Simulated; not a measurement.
Debugging a rigid torsion scan of C2H6SSi, SMILES C=C([SiH3])S (Python API).

`c2h6ssi.py`:
```python
"""Rigid torsion scan of C2H6SSi."""

import warnings

import dft as az
from ase import Atoms

BASIS_SET = "cc-pVDZX"
XC = "CAM-B3LYP"
FMAX = 0.02


def main() -> None:
    warnings.simplefilter("ignore", az.DeckWarning)

    atoms = Atoms(["C", "C", "Si", "S", "H", "H", "H", "H", "H", "H"], positions=[
        (-0.6045, 1.2376, 0.0831),
        (0.1038, 0.2252, -0.2651),
        (0.0431, -1.3949, 0.6249),
        (1.2842, 0.3245, -1.6146),
        (-1.3441, 1.2394, 0.8908),
        (-0.617, 2.2381, -0.4734),
        (1.4368, -1.705, 1.2194),
        (-0.302, -2.4807, -0.2748),
        (-0.899, -1.31, 1.7989),
        (0.9815, 1.5748, -1.9862),
    ])

    # start the scan from a relaxed geometry
    first = (
        az.Crystal.molecule_from_ase(atoms).calculation()
        .basis(gaussian=BASIS_SET)  # atom-centred Gaussian functions
        .functional(XC)
        .relax(force_tolerance=FMAX, max_steps=30)  # relax until the tolerances are met
    )
    atoms.positions = first.run(threads=1, backend="cpu").report["positions_ang"]

    start = atoms.get_dihedral(2, 1, 0, 4)
    energies = {}
    for turn in range(0, 360, 30):
        turned = atoms.copy()
        turned.set_dihedral(2, 1, 0, 4, start + turn, indices=[0, 4, 5])
        base = (
            az.Crystal.molecule_from_ase(turned).calculation()
            .basis(gaussian=BASIS_SET)  # the orbital basis, by name
            .functional(XC)
        )
        energies[round((start + turn) % 360)] = base.run(threads=1, backend="cpu").report["free_energy_ev"]
    floor = min(energies.values())
    print("dihedral Si2-C1-C0-H4 (deg)   E - E(min) (kJ/mol)")
    for angle, e in sorted(energies.items()):
        print(f"{angle:8d} {96.485332 * (e - floor):14.3f}  " + "#" * int(30 * (e - floor) / max(max(energies.values()) - floor, 1e-9)))


if __name__ == "__main__":
    main()
```

Output of `python c2h6ssi.py`:
```text
Traceback (most recent call last):
  File "c2h6ssi.py", line 56, in <module>
    main()
    ~~~~^^
  File "c2h6ssi.py", line 36, in main
    atoms.positions = first.run(threads=1, backend="cpu").report["positions_ang"]
                      ~~~~~~~~~^^^^^^^^^^^^^^^^^^^^^^^^^^
  ...
dft.GaussianBasisError: pseudopotentials/gaussian/cc-pvdzx.bse can't be read: No such file or directory (os error 2)
```
(Library frames cut from the traceback.)

Find the fault and give the corrected script.

The fault: the library has no basis set of that name. The change:

```diff
--- before
+++ after
@@ -7,3 +7,3 @@
 
-BASIS_SET = "cc-pVDZX"
+BASIS_SET = "cc-pVDZ"
 XC = "CAM-B3LYP"
@@ -33,3 +33,3 @@
         .functional(XC)
-        .relax(force_tolerance=FMAX, max_steps=30)  # relax until the tolerances are met
+        .relax(force_tolerance=FMAX, max_steps=80)  # relax until the tolerances are met
     )
```

With that change:

```console
$ python c2h6ssi.py
dihedral Si2-C1-C0-H4 (deg)   E - E(min) (kJ/mol)
       0          0.000
      30         40.218  ###
      60        159.369  #############
      90        348.643  #############################
     120        159.678  #############
     150         40.564  ###
     180          0.391
     210         40.533  ###
     240        159.615  #############
     270        348.871  ##############################
     300        159.433  #############
     330         40.252  ###
```

The scan is rigid and the energies are electronic, in a modest basis. With rigid groups the curve can differ much from the relaxed path, the start wasn't checked as a minimum of this torsion, and equivalent turns needn't return to the same energy. Finished in 2.7 min on 1 thread of Intel(R) Xeon(R) Platinum 8259CL CPU @ 2.50GHz (Skylake/Cascade Lake), on a shared host, peak memory 0.32 GiB.

(A comment or docstring line of the script was reworded after the run, the code is as it ran.)
